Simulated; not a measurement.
# NaLiC3: a trial structure relaxed, part 3 of 4

Where does this trial cell of NaLiC3 go when cell and atoms are let free?

DFT PBE, scalar-relativistic, plane waves, PAW.

**6. Spin check on a coarse mesh**

The input, input.yaml:

```yaml
crystal:
  lattice:
    - [3.620860568, 0.0, 0.0]
    - [0.0, 6.5369548067, 0.0]
    - [-1.4264934093, 0.0, 3.6539789476]
  atoms:
    - { symbol: Na, position: [0.5, 0.5470729318, 0.0] }
    - { symbol: Li, position: [0.5, 0.0286684008, 0.5] }
    - { symbol: C, position: [0.0, 0.2342964347, 0.5], spin: 1.0 }
    - { symbol: C, position: [0.0001524403, 0.2348028214, 0.1665047354], spin: 1.0 }
    - { symbol: C, position: [0.9998475597, 0.2348028214, 0.8334952646], spin: 1.0 }
basis:
  ecutwfc: 420
kpoints:
  mp_grid: { grid: [6, 4, 6] }
hamiltonian:
  xc: pbe
scf:
  occupations: { method: gaussian, width: 0.1 }
  lower_state_search: "off"
output:
  forces: true
  stress: true
  eigenvalues: true
  populations: true
magnetization:
  spin_polarized: true
```

The run is started by

```sh
> dft run input.yaml --threads 1 --pin off --max-ram 2560MiB --backend cpu --events-out ev --progress --plain --runs-dir out
```

Log, cut to the lines that bear on the results:

```text
[...]
SCF converged after 16 iterations
Magnetization: -0.0000 μB (12.0000 up, 12.0000 down)
Absolute magnetization: 0.0000 μB (∫|ρ↑−ρ↓|, with the PAW one-centre terms)
Spin contamination: 0.0000 ħ² per cell (⟨S²⟩ above its minimum at these occupations)
[...]
  k-point 0 ↑: bands = ["-49.8231", "-44.0019", "-21.7476", "-21.7325", "-21.7322", "-14.2335", "-9.0863", "-9.0491", "-3.7368", "-2.5949", "1.5202", "4.6042", "4.8499", "5.3252", "5.4363", "6.6153", "7.5505", "10.9124", "11.4205"]
[...]
--- Löwdin populations: 5 sites ---
  site symbol       q [e]    m [muB]
     0     Na      8.5469    -0.0000
     1     Li      2.3639    -0.0000
     2      C      4.3301    -0.0000
     3      C      4.2954    -0.0000
     4      C      4.2954    -0.0000
  spilling = 0.007015 (of n_electrons = 24.000000)
```

Wall time 35 s (1 thread of Arm Neoverse V2, shared host); peak memory 0.45 GiB.

By site:

| atom | Löwdin electrons |
| --- | --- |
| Na1 | 8.55 |
| Li2 | 2.36 |
| C3 | 4.33 |
| C4 | 4.30 |
| C5 | 4.30 |

The Löwdin counts miss 0.17 of the 24 electrons, which the atomic orbitals do not span, so they are no charges.

The same cell is solved with trial moments on C. The largest site moment that stays is 0.00 μB and the cell's total 0.00 μB. The workflow keeps spin only above 0.25 μB on a site, so the next run goes without spin.

**7. Full relaxation**

The end of the coarse run is made exact in the group found at a tolerance of 0.06 Å and reduced to its primitive cell.

The input, input.yaml:

```yaml
crystal:
  lattice:
    - [3.620860568, 0.0, 0.0]
    - [0.0, 6.5369548067, 0.0]
    - [-1.4264934093, 0.0, 3.6539789476]
  atoms:
    - { symbol: Na, position: [0.5, 0.5470729318, 0.0] }
    - { symbol: Li, position: [0.5, 0.0286684008, 0.5] }
    - { symbol: C, position: [0.0, 0.2342964347, 0.5] }
    - { symbol: C, position: [0.0001524403, 0.2348028214, 0.1665047354] }
    - { symbol: C, position: [0.9998475597, 0.2348028214, 0.8334952646] }
basis:
  ecutwfc: 420
kpoints:
  mp_grid: { grid: [12, 6, 10] }
hamiltonian:
  xc: pbe
scf:
  occupations: { method: gaussian, width: 0.1 }
output:
  forces: true
  stress: true
  eigenvalues: true
relax:
  adjacent_minimum: "off"
  f_tol: 0.01
  max_steps: 80
  cell: { stress_tol: 0.05 }
```

The run is started by

```sh
> dft run input.yaml --threads 1 --pin off --max-ram 2560MiB --backend cpu --events-out ev --progress --plain --runs-dir out
```

Log:

```text
Warning: RAYON_NUM_THREADS=1 ignored (pool sized by the plan → 1); use --threads N
[... 10 set-up lines as earlier in the session ...]
Crystal: 5 atoms, lattice volume = 86.487 Å³
Basis set: ecut = 420 eV, 1683 PW (Γ), exchange–correlation on 50×90×54 points (8 copies of the dense FFT grid, shifted against one another)
Bands: 17, of which v1, the nominal top of the filled ones, is band 12 counted from 1 (11 counted from 0)
[... 1 set-up line as earlier in the session ...]
Space group: P2 (ITA 3), of the structure as read, at distance tolerance 4.4e-5 Å
k-points: 248 of 720 (time reversal used)
[... 10 set-up lines as earlier in the session ...]
SCF iter   1: F=—  HF=-2442.094785 eV  |F-HF|=—  |Δ(HF+E_count)|=         —  Δρ=1.16e-2  dr2=9.11e-1  ethr=1.77e-3  ⟨swp⟩=5.0  Hψ=20850  notcnv=0
preconditioner: auto → Kerker (q_TF=auto, 2.203 Å⁻¹)  [metal: Δε(μ)=0.001 eV  Ē_g=9.276 eV  σ=0.100 eV  W_gap=0.00  n_scr=18 (ndim 8)  ℏωp=12.5 eV  f_vac=0.000  D(μ)=1.59/eV (n_scr^D=4)]
SCF iter   2: F=—  HF=-2441.994064 eV  |F-HF|=—  |Δ(HF+E_count)|=   1.01e-1  Δρ=6.51e-3  dr2=3.33e-1  ethr=1.77e-3  ⟨swp⟩=1.0  Hψ=6201  notcnv=0  defer=5
SCF iter   3: F=—  HF=-2441.933037 eV  |F-HF|=—  |Δ(HF+E_count)|=   6.10e-2  Δρ=2.94e-3  dr2=4.46e-2  ethr=1.39e-3  ⟨swp⟩=2.0  Hψ=5045  notcnv=0  defer=19
SCF iter   4: F=—  HF=-2441.922232 eV  |F-HF|=—  |Δ(HF+E_count)|=   1.08e-2  Δρ=8.71e-4  dr2=9.67e-4  ethr=1.86e-4  ⟨swp⟩=2.0  Hψ=6023  notcnv=0  defer=74
SCF iter   5: F=—  HF=-2441.922630 eV  |F-HF|=—  |Δ(HF+E_count)|=   3.98e-4  Δρ=2.36e-4  dr2=1.03e-4  ethr=4.03e-6  ⟨swp⟩=2.5  Hψ=5883  notcnv=0  defer=77
SCF iter   6: F=—  HF=-2441.922678 eV  |F-HF|=—  |Δ(HF+E_count)|=   4.82e-5  Δρ=9.39e-5  dr2=1.38e-5  ethr=4.29e-7  ⟨swp⟩=2.1  Hψ=5779  notcnv=0  defer=78
SCF iter   7: F=—  HF=-2441.922649 eV  |F-HF|=—  |Δ(HF+E_count)|=   2.90e-5  Δρ=5.66e-5  dr2=4.31e-6  ethr=5.77e-8  ⟨swp⟩=2.1  Hψ=5973  notcnv=0  defer=158
SCF iter   8: F=—  HF=-2441.922649 eV  |F-HF|=—  |Δ(HF+E_count)|=   9.15e-8  Δρ=1.56e-5  dr2=4.71e-7  ethr=1.79e-8  ⟨swp⟩=2.0  Hψ=5743  notcnv=0  defer=158
SCF iter   9: F=-2441.922649 eV  HF=-2441.922649 eV  |F-HF|=1.98e-8  |Δ(HF+E_count)|=   1.47e-7  Δρ=5.39e-6  dr2=4.68e-8  ethr=4.17e-10  ⟨swp⟩=8.6  Hψ=20522  notcnv=0
SCF 1 converged in 9 iterations: F = -2441.922649 eV  dr2 = 4.68e-8
relax step   1: F+E_penalty+E_count = -2441.92264909 eV  Δ(F+E_penalty+E_count) = +0.000e0 eV  max|allowed force component| = 6.212e-2 eV/Å  Δτ_max = 0.0000 Å  P = -0.046 GPa  Ω = 86.487 Å³  (9 SCF iters, dr2 threshold 1.00e-7 eV, accepted)
Crystal: 5 atoms, lattice volume = 87.276 Å³
Basis set: ecut = 420 eV, 1715 PW (Γ), exchange–correlation on 50×90×54 points (8 copies of the dense FFT grid, shifted against one another)
Initial density: handed on by an earlier stage of this run
Initial wavefunctions: those handed on with the density
iter 1 solved again at ethr=1.98e-5 eV; its pass at ethr=3.10e-3 eV (dr2=4.75e-3 eV) is discarded
SCF iter   1: F=—  HF=-2441.929879 eV  |F-HF|=—  |Δ(HF+E_count)|=         —  Δρ=2.12e-3  dr2=4.68e-3  ethr=1.98e-5  ⟨swp⟩=1.8  Hψ=29101  notcnv=0
preconditioner: auto → Kerker (q_TF=auto, 2.200 Å⁻¹)  [metal: Δε(μ)=0.008 eV  Ē_g=9.195 eV  σ=0.100 eV  W_gap=0.04  n_scr=18 (ndim 8)  ℏωp=12.7 eV  f_vac=0.000  D(μ)=1.53/eV (n_scr^D=4)]
SCF iter   2: F=—  HF=-2441.929070 eV  |F-HF|=—  |Δ(HF+E_count)|=   8.09e-4  Δρ=1.11e-3  dr2=1.35e-3  ethr=1.95e-5  ⟨swp⟩=1.1  Hψ=4248  notcnv=0
SCF iter   3: F=—  HF=-2441.928729 eV  |F-HF|=—  |Δ(HF+E_count)|=   3.41e-4  Δρ=1.57e-4  dr2=6.12e-5  ethr=5.64e-6  ⟨swp⟩=2.5  Hψ=6338  notcnv=0
SCF iter   4: F=—  HF=-2441.928689 eV  |F-HF|=—  |Δ(HF+E_count)|=   3.99e-5  Δρ=7.22e-5  dr2=1.00e-5  ethr=2.55e-7  ⟨swp⟩=2.5  Hψ=6517  notcnv=0
SCF iter   5: F=—  HF=-2441.928688 eV  |F-HF|=—  |Δ(HF+E_count)|=   8.36e-7  Δρ=3.08e-5  dr2=1.42e-6  ethr=4.18e-8  ⟨swp⟩=2.1  Hψ=5862  notcnv=0
SCF iter   6: F=-2441.928689 eV  HF=-2441.928688 eV  |F-HF|=3.54e-8  |Δ(HF+E_count)|=   5.31e-8  Δρ=8.54e-6  dr2=1.02e-7  ethr=2.08e-9  ⟨swp⟩=6.6  Hψ=19250  notcnv=0
SCF 2 converged in 6 iterations: F = -2441.928689 eV  dr2 = 1.02e-7
relax step   2: F+E_penalty+E_count = -2441.92868853 eV  Δ(F+E_penalty+E_count) = -6.039e-3 eV  max|allowed force component| = 2.641e-2 eV/Å  Δτ_max = 0.0191 Å  P = +0.013 GPa  Ω = 87.276 Å³  energy of the carried Pulay correction = -9.072e-4 eV  (6 SCF iters, dr2 threshold 5.00e-7 eV, accepted)
Crystal: 5 atoms, lattice volume = 87.506 Å³
Basis set: ecut = 420 eV, 1713 PW (Γ), exchange–correlation on 50×90×54 points (8 copies of the dense FFT grid, shifted against one another)
iter 1 solved again at ethr=1.57e-5 eV; its pass at ethr=3.10e-3 eV (dr2=3.76e-3 eV) is discarded
SCF iter   1: F=—  HF=-2441.930789 eV  |F-HF|=—  |Δ(HF+E_count)|=         —  Δρ=1.66e-3  dr2=3.77e-3  ethr=1.57e-5  ⟨swp⟩=2.0  Hψ=28348  notcnv=0
preconditioner: auto → Kerker (q_TF=auto, 2.199 Å⁻¹)  [metal: Δε(μ)=0.004 eV  Ē_g=8.908 eV  σ=0.100 eV  W_gap=0.02  n_scr=18 (ndim 8)  ℏωp=12.4 eV  f_vac=0.000  D(μ)=1.54/eV (n_scr^D=4)]
SCF iter   2: F=—  HF=-2441.930157 eV  |F-HF|=—  |Δ(HF+E_count)|=   6.32e-4  Δρ=8.69e-4  dr2=1.16e-3  ethr=1.57e-5  ⟨swp⟩=1.0  Hψ=4216  notcnv=0
SCF iter   3: F=—  HF=-2441.929848 eV  |F-HF|=—  |Δ(HF+E_count)|=   3.08e-4  Δρ=1.46e-4  dr2=7.80e-5  ethr=4.84e-6  ⟨swp⟩=2.2  Hψ=6441  notcnv=0
SCF iter   4: F=—  HF=-2441.929803 eV  |F-HF|=—  |Δ(HF+E_count)|=   4.57e-5  Δρ=7.94e-5  dr2=1.27e-5  ethr=3.25e-7  ⟨swp⟩=2.6  Hψ=6130  notcnv=0
SCF iter   5: F=—  HF=-2441.929801 eV  |F-HF|=—  |Δ(HF+E_count)|=   1.87e-6  Δρ=3.61e-5  dr2=1.98e-6  ethr=5.30e-8  ⟨swp⟩=2.1  Hψ=5835  notcnv=0
SCF iter   6: F=-2441.929801 eV  HF=-2441.929801 eV  |F-HF|=5.27e-8  |Δ(HF+E_count)|=   4.22e-8  Δρ=9.34e-6  dr2=1.30e-7  ethr=9.48e-10  ⟨swp⟩=4.0  Hψ=19705  notcnv=0
SCF 3 converged in 6 iterations: F = -2441.929801 eV  dr2 = 1.30e-7
relax step   3: F+E_penalty+E_count = -2441.92980083 eV  Δ(F+E_penalty+E_count) = -1.112e-3 eV  max|allowed force component| = 1.101e-2 eV/Å  Δτ_max = 0.0184 Å  P = -0.004 GPa  Ω = 87.506 Å³  energy of the carried Pulay correction = -1.171e-3 eV  (6 SCF iters, dr2 threshold 2.28e-7 eV, accepted)
[... from here on, the SCF cycles and remarks between the steps are left out ...]
relax step   4: F+E_penalty+E_count = -2441.93028284 eV  Δ(F+E_penalty+E_count) = -4.820e-4 eV  max|allowed force component| = 8.871e-3 eV/Å  Δτ_max = 0.0042 Å  P = +0.016 GPa  Ω = 87.696 Å³  energy of the carried Pulay correction = -1.387e-3 eV  (6 SCF iters, dr2 threshold 7.28e-8 eV, accepted)
relax step   5: F+E_penalty+E_count = -2441.93118595 eV  Δ(F+E_penalty+E_count) = -9.031e-4 eV  max|allowed force component| = 3.245e-2 eV/Å  Δτ_max = 0.0191 Å  P = -0.119 GPa  Ω = 87.759 Å³  energy of the carried Pulay correction = -1.460e-3 eV  (7 SCF iters, dr2 threshold 7.34e-8 eV, accepted)
relax step   6: F+E_penalty+E_count = -2441.93244399 eV  Δ(F+E_penalty+E_count) = -1.258e-3 eV  max|allowed force component| = 3.283e-2 eV/Å  Δτ_max = 0.0153 Å  P = -0.035 GPa  Ω = 87.561 Å³  energy of the carried Pulay correction = -1.234e-3 eV  (7 SCF iters, dr2 threshold 1.36e-7 eV, accepted)
relax step   7: F+E_penalty+E_count = -2441.93287673 eV  Δ(F+E_penalty+E_count) = -4.327e-4 eV  max|allowed force component| = 3.158e-2 eV/Å  Δτ_max = 0.0197 Å  P = +0.010 GPa  Ω = 87.493 Å³  energy of the carried Pulay correction = -1.156e-3 eV  (7 SCF iters, dr2 threshold 6.74e-8 eV, accepted)
relax step   8: F+E_penalty+E_count = -2441.93399349 eV  Δ(F+E_penalty+E_count) = -1.117e-3 eV  max|allowed force component| = 1.765e-2 eV/Å  Δτ_max = 0.0127 Å  P = +0.096 GPa  Ω = 86.867 Å³  energy of the carried Pulay correction = -4.385e-4 eV  (7 SCF iters, dr2 threshold 6.23e-8 eV, accepted)
relax step   9: F+E_penalty+E_count = -2441.93385549 eV  Δ(F+E_penalty+E_count) = +1.380e-4 eV  max|allowed force component| = 1.769e-2 eV/Å  Δτ_max = 0.0099 Å  P = -0.106 GPa  Ω = 87.297 Å³  energy of the carried Pulay correction = -9.323e-4 eV  (6 SCF iters, dr2 threshold 3.99e-8 eV, accepted)
relax step  10: F+E_penalty+E_count = -2441.93397703 eV  Δ(F+E_penalty+E_count) = -1.215e-4 eV  max|allowed force component| = 4.951e-3 eV/Å  Δτ_max = 0.0012 Å  P = +0.013 GPa  Ω = 87.246 Å³  energy of the carried Pulay correction = -8.733e-4 eV  (5 SCF iters, dr2 threshold 2.31e-7 eV, accepted)
relax step  11: F+E_penalty+E_count = -2441.93409126 eV  Δ(F+E_penalty+E_count) = -1.142e-4 eV  max|allowed force component| = 1.121e-2 eV/Å  Δτ_max = 0.0027 Å  P = -0.013 GPa  Ω = 87.146 Å³  energy of the carried Pulay correction = -7.586e-4 eV  (7 SCF iters, dr2 threshold 8.05e-9 eV, rejected (line search))
relax step  12: F+E_penalty+E_count = -2441.93405126 eV  Δ(F+E_penalty+E_count) = -7.423e-5 eV  max|allowed force component| = 1.380e-3 eV/Å  Δτ_max = 0.0019 Å  P = +0.002 GPa  Ω = 87.188 Å³  energy of the carried Pulay correction = -8.068e-4 eV  (9 SCF iters, accepted)
relax step  13: F+E_penalty+E_count = -2441.93978096 eV  Δ(F+E_penalty+E_count) = -5.730e-3 eV  max|allowed force component| = 1.390e-3 eV/Å  Δτ_max = 0.0000 Å  P = +0.079 GPa  Ω = 87.188 Å³  stress off target by 2.59e-1 GPa  SCF on the basis re-selected at this cell (its energy is not comparable with the rows above)  (7 SCF iters)
relax step  14: F+E_penalty+E_count = -2441.94185680 eV  Δ(F+E_penalty+E_count) = -2.076e-3 eV  max|allowed force component| = 4.414e-2 eV/Å  Δτ_max = 0.0123 Å  P = -0.058 GPa  Ω = 87.087 Å³  energy of the carried Pulay correction = +7.715e-5 eV  (7 SCF iters, dr2 threshold 1.68e-7 eV, accepted)
relax step  15: F+E_penalty+E_count = -2441.94014706 eV  Δ(F+E_penalty+E_count) = +1.710e-3 eV  max|allowed force component| = 7.372e-2 eV/Å  Δτ_max = 0.0506 Å  P = +0.129 GPa  Ω = 87.590 Å³  energy of the carried Pulay correction = -5.898e-4 eV  (8 SCF iters, dr2 threshold 1.44e-7 eV, rejected (line search))
relax step  16: F+E_penalty+E_count = -2441.94176359 eV  Δ(F+E_penalty+E_count) = +9.321e-5 eV  max|allowed force component| = 1.443e-2 eV/Å  Δτ_max = 0.0205 Å  P = +0.025 GPa  Ω = 87.424 Å³  energy of the carried Pulay correction = -3.743e-4 eV  (11 SCF iters, accepted)
relax step  17: F+E_penalty+E_count = -2441.94175592 eV  Δ(F+E_penalty+E_count) = +7.675e-6 eV  max|allowed force component| = 2.713e-3 eV/Å  Δτ_max = 0.0050 Å  P = -0.024 GPa  Ω = 87.488 Å³  energy of the carried Pulay correction = -4.543e-4 eV  (6 SCF iters, dr2 threshold 1.33e-8 eV, accepted)
relax step  18: F+E_penalty+E_count = -2441.94297698 eV  Δ(F+E_penalty+E_count) = -1.221e-3 eV  max|allowed force component| = 2.624e-3 eV/Å  Δτ_max = 0.0000 Å  P = -0.012 GPa  Ω = 87.488 Å³  stress off target by 7.68e-2 GPa  SCF on the basis re-selected at this cell (its energy is not comparable with the rows above)  (6 SCF iters)
relax step  19: F+E_penalty+E_count = -2441.94329790 eV  Δ(F+E_penalty+E_count) = -3.209e-4 eV  max|allowed force component| = 4.830e-3 eV/Å  Δτ_max = 0.0056 Å  P = +0.008 GPa  Ω = 87.505 Å³  energy of the carried Pulay correction = -3.235e-5 eV  (7 SCF iters, dr2 threshold 1.48e-8 eV, accepted)
relax step  20: F+E_penalty+E_count = -2441.94353518 eV  Δ(F+E_penalty+E_count) = -2.373e-4 eV  max|allowed force component| = 5.991e-3 eV/Å  Δτ_max = 0.0036 Å  P = +0.019 GPa  Ω = 87.398 Å³  energy of the carried Pulay correction = +1.070e-4 eV  (7 SCF iters, dr2 threshold 7.14e-9 eV, accepted)
relax step  21: F+E_penalty+E_count = -2441.94336449 eV  Δ(F+E_penalty+E_count) = +1.707e-4 eV  max|allowed force component| = 1.262e-2 eV/Å  Δτ_max = 0.0032 Å  P = -0.011 GPa  Ω = 87.560 Å³  energy of the carried Pulay correction = -1.068e-4 eV  (9 SCF iters, accepted)
relax step  22: F+E_penalty+E_count = -2441.94341777 eV  Δ(F+E_penalty+E_count) = -5.328e-5 eV  max|allowed force component| = 3.696e-3 eV/Å  Δτ_max = 0.0010 Å  P = -0.003 GPa  Ω = 87.522 Å³  energy of the carried Pulay correction = -5.853e-5 eV  (5 SCF iters, dr2 threshold 9.96e-9 eV, accepted)
iter 1 solved again at ethr=9.16e-8 eV; its pass at ethr=3.10e-3 eV (dr2=2.20e-5 eV) is discarded
SCF iter   1: F=—  HF=-2441.943377 eV  |F-HF|=—  |Δ(HF+E_count)|=         —  Δρ=1.52e-4  dr2=6.78e-7  ethr=9.16e-8  ⟨swp⟩=3.6  Hψ=31235  notcnv=0
SCF iter   2: F=—  HF=-2441.943629 eV  |F-HF|=—  |Δ(HF+E_count)|=   2.52e-4  Δρ=7.77e-5  dr2=1.75e-7  ethr=2.83e-9  ⟨swp⟩=2.0  Hψ=6614  notcnv=0
SCF iter   3: F=—  HF=-2441.943720 eV  |F-HF|=—  |Δ(HF+E_count)|=   9.14e-5  Δρ=3.95e-6  dr2=3.41e-9  ethr=7.30e-10  ⟨swp⟩=2.0  Hψ=7177  notcnv=0
SCF iter   4: F=—  HF=-2441.943721 eV  |F-HF|=—  |Δ(HF+E_count)|=   1.45e-7  Δρ=7.45e-7  dr2=1.27e-9  ethr=1.42e-11  ⟨swp⟩=2.0  Hψ=7098  notcnv=0
SCF iter   5: F=—  HF=-2441.943721 eV  |F-HF|=—  |Δ(HF+E_count)|=   1.41e-9  Δρ=3.64e-7  dr2=5.70e-10  ethr=5.31e-12  ⟨swp⟩=1.6  Hψ=4782  notcnv=0
SCF iter   6: F=—  HF=-2441.943721 eV  |F-HF|=—  |Δ(HF+E_count)|=  5.23e-11  Δρ=1.86e-7  dr2=8.02e-11  ethr=2.37e-12  ⟨swp⟩=2.4  Hψ=7045  notcnv=0
SCF iter   7: F=-2441.943721 eV  HF=-2441.943721 eV  |F-HF|=9.09e-13  |Δ(HF+E_count)|=  9.09e-12  Δρ=2.81e-8  dr2=9.37e-13  ethr=1.00e-12  ⟨swp⟩=4.2  Hψ=13160  notcnv=0
SCF 23 converged in 7 iterations: F = -2441.943721 eV  dr2 = 9.37e-13
relax step  23: F+E_penalty+E_count = -2441.94372061 eV  Δ(F+E_penalty+E_count) = -3.028e-4 eV  max|allowed force component| = 3.681e-3 eV/Å  Δτ_max = 0.0000 Å  P = +0.001 GPa  Ω = 87.522 Å³  stress off target by 3.34e-2 GPa  SCF on the basis re-selected at this cell (its energy is not comparable with the rows above)  (7 SCF iters)
basis re-selected at this cell: Δ(F+E_penalty+E_count) = -3.028e-4 eV, ΔP = +0.004 GPa vs the last step (what re-selecting the basis moved, of the pressure what is left beyond the Pulay correction that the steps carried, after the strain that the cell walked since its last selection, with what the two solves' SCF thresholds leave and, on support functions, any second-order correction that the steps lacked; it is no measure of the basis error at this ecutwfc). This SCF's stress stands 3.34e-2 GPa from its target on what of the cell is left free (relax.cell.stress_tol is 5.00e-2 GPa) and its largest allowed force component is 3.68e-3 eV/Å (relax.f_tol is 1.00e-2 eV/Å): within both
SCF converged after 7 iterations
Free energy (F): -2441.943721 eV
Harris-Foulkes:  -2441.943721 eV  (|F-HF|=9.09e-13)
Internal energy: -2441.936726 eV  (E = F + TS)
E sigma→0 (E₀):  -2441.940223 eV
Entropy (-TS):   -0.006995 eV (-1.399 meV/atom)
Fermi energy:    3.342225 eV
--- Per-component energies (eV) ---
  E_band       = -391.462502
  E_kinetic    = 412.766238
  E_local      = -2366.936413  (includes V_loc(G=0)·N_el)
  E_nonlocal   = 164.066522
  E_hartree    = 855.628911
  E_xc         = -191.486816
  E_vxc        = -239.177601  (∫ρ·V_xc dr)
  E_paw        = -582.518070  (= ΣΔE_a)
  E_vpaw       = -73.439076  (= ΣTr[D̂ρ^β])
  E_aug_tail   = 0.000009  (compensation charges beyond the density's cutoff)
  E_ewald      = -733.457108
  E_smearing   = -0.006995  (= −TS)
  E_closure    = -0.000000  (closes the sum)
  Σ components = -2441.943721   (vs F -2441.943721, Δ=0.00e0)
--- Forces (eV/Å), atoms counted from 1 ---
  atom   1  Na     0.00000000    -0.00054372    -0.00000000
  atom   2  Li    -0.00000000    -0.00044069     0.00000000
  atom   3  C     -0.00000000    -0.00040084     0.00000000
  atom   4  C      0.00089103     0.00069282    -0.00368067
  atom   5  C     -0.00089103     0.00069282     0.00368067
  max |Σ_I F_I| component: 3.92e-7 eV/Å
--- Stress (GPa, compression-positive) ---
        0.030197      -0.000000      -0.013472
       -0.000000      -0.004354       0.000000
       -0.013472       0.000000      -0.023770
  P = ⅓ Tr σ = 0.0007 GPa (0.007 kbar)
--- Band table (eV; the first three rows and the last of 248) ---
  k-point 0: bands = ["-49.8727", "-44.0933", "-21.7967", "-21.7854", "-21.7800", "-14.3960", "-9.2260", "-9.2025", "-3.9031", "-2.8250", "1.4795", "4.2259", "4.4781", "5.2751", "5.3400", "6.4115", "7.3983"]
  k-point 1: bands = ["-49.8726", "-44.0932", "-21.7980", "-21.7860", "-21.7797", "-14.3306", "-9.9987", "-8.4584", "-3.8051", "-2.7863", "1.5977", "2.7573", "3.6751", "6.0952", "6.5573", "7.0144", "7.5223"]
  k-point 2: bands = ["-49.8725", "-44.0931", "-21.8017", "-21.7874", "-21.7789", "-14.1362", "-10.7783", "-7.7747", "-3.5121", "-2.6617", "1.3116", "2.0322", "2.1617", "6.8207", "7.7868", "8.0147", "8.7509"]
  k-point 247: bands = ["-49.8721", "-44.0927", "-21.8107", "-21.7913", "-21.7769", "-12.8549", "-12.8500", "-6.7162", "-1.7122", "-1.4998", "-1.4553", "-1.3384", "4.8790", "5.2877", "7.4756", "7.7345", "9.2431"]
--- Relaxed structure (20 steps of the walk, 18 accepted, 3 SCFs on fresh bases) ---
  F+E_penalty+E_count = -2441.94372061 eV   max|allowed force component| = 3.681e-3 eV/Å   (the final SCF, on the basis selected at the relaxed cell)
  cell:  # Å, volume = 87.5217 Å³
    - [3.949014461304036, -3.592711434757597e-17, -0.21308832463074942]
    - [-6.48613550327816e-17, 6.5287382264236165, 4.4534840142294456e-17]
    - [-1.7708120028500114, 3.904779386352579e-17, 3.4902230335106106]
  atoms:
    - { symbol: Na, position: [0.5, 0.5537585265122336, 6.938893903907228e-18] }
    - { symbol: Li, position: [0.4999999999999999, 0.03264592356028498, 0.4999999999999999] }
    - { symbol: C, position: [0.0, 0.2273461126471047, 0.5] }
    - { symbol: C, position: [-0.007682527734180558, 0.23294642369018823, 0.1625581063875134] }
    - { symbol: C, position: [1.0076825277341808, 0.23294642369018823, 0.8374418936124863] }
```

Wall time 17 min (1 thread of Arm Neoverse V2, shared host); peak memory 0.66 GiB.

The steps of the relaxation:

| step | E - E(step 1) (eV/cell) | largest force component (eV/Å) | pressure (GPa) | volume (Å³) |
| --- | --- | --- | --- | --- |
| 1 | 0.0000 | 0.0621 | -0.05 | 86.49 |
| 2 | -0.0060 | 0.0264 | 0.01 | 87.28 |
| 3 | -0.0072 | 0.0110 | 0.00 | 87.51 |
| 4 | -0.0076 | 0.0089 | 0.02 | 87.70 |
| 5 | -0.0085 | 0.0325 | -0.12 | 87.76 |
| 6 | -0.0098 | 0.0328 | -0.03 | 87.56 |
| 7 | -0.0102 | 0.0316 | 0.01 | 87.49 |
| 8 | -0.0113 | 0.0176 | 0.10 | 86.87 |
| 9 | -0.0112 | 0.0177 | -0.11 | 87.30 |
| 10 | -0.0113 | 0.0050 | 0.01 | 87.25 |
| 11 | -0.0114 | 0.0112 | -0.01 | 87.15 |
| 12 | -0.0114 | 0.0014 | 0.00 | 87.19 |
| 13 | -0.0171 | 0.0014 | 0.08 | 87.19 |
| 14 | -0.0192 | 0.0441 | -0.06 | 87.09 |
| 15 | -0.0175 | 0.0737 | 0.13 | 87.59 |
| 16 | -0.0191 | 0.0144 | 0.02 | 87.42 |
| 17 | -0.0191 | 0.0027 | -0.02 | 87.49 |
| 18 | -0.0203 | 0.0026 | -0.01 | 87.49 |
| 19 | -0.0206 | 0.0048 | 0.01 | 87.51 |
| 20 | -0.0209 | 0.0060 | 0.02 | 87.40 |
| 21 | -0.0207 | 0.0126 | -0.01 | 87.56 |
| 22 | -0.0208 | 0.0037 | 0.00 | 87.52 |
| 23 | -0.0211 | 0.0037 | 0.00 | 87.52 |

Step 1 is the start. Steps 13, 18, 23 each repeat the geometry before them on a plane-wave basis chosen anew, so the energy can jump there without any move. Steps 11, 15 were tried and not accepted.

|  | before | after | change |
| --- | --- | --- | --- |
| a (Å) | 3.621 | 3.955 | +9.2 % |
| b (Å) | 6.537 | 6.529 | -0.1 % |
| c (Å) | 3.923 | 3.914 | -0.2 % |
| β (°) | 111.33 | 119.99 | +7.8 % |
| volume (Å³/atom) | 17.30 | 17.50 | +1.2 % |
| shortest distance (Å) | 1.306 | 1.304 | -0.2 % |
| space group (0.01 Å) | P2 | P2 | same |

Forces and stress were held to the start's 2 operations: a distortion of lower symmetry was not tested.

(Part 3 of 4 ends here.)
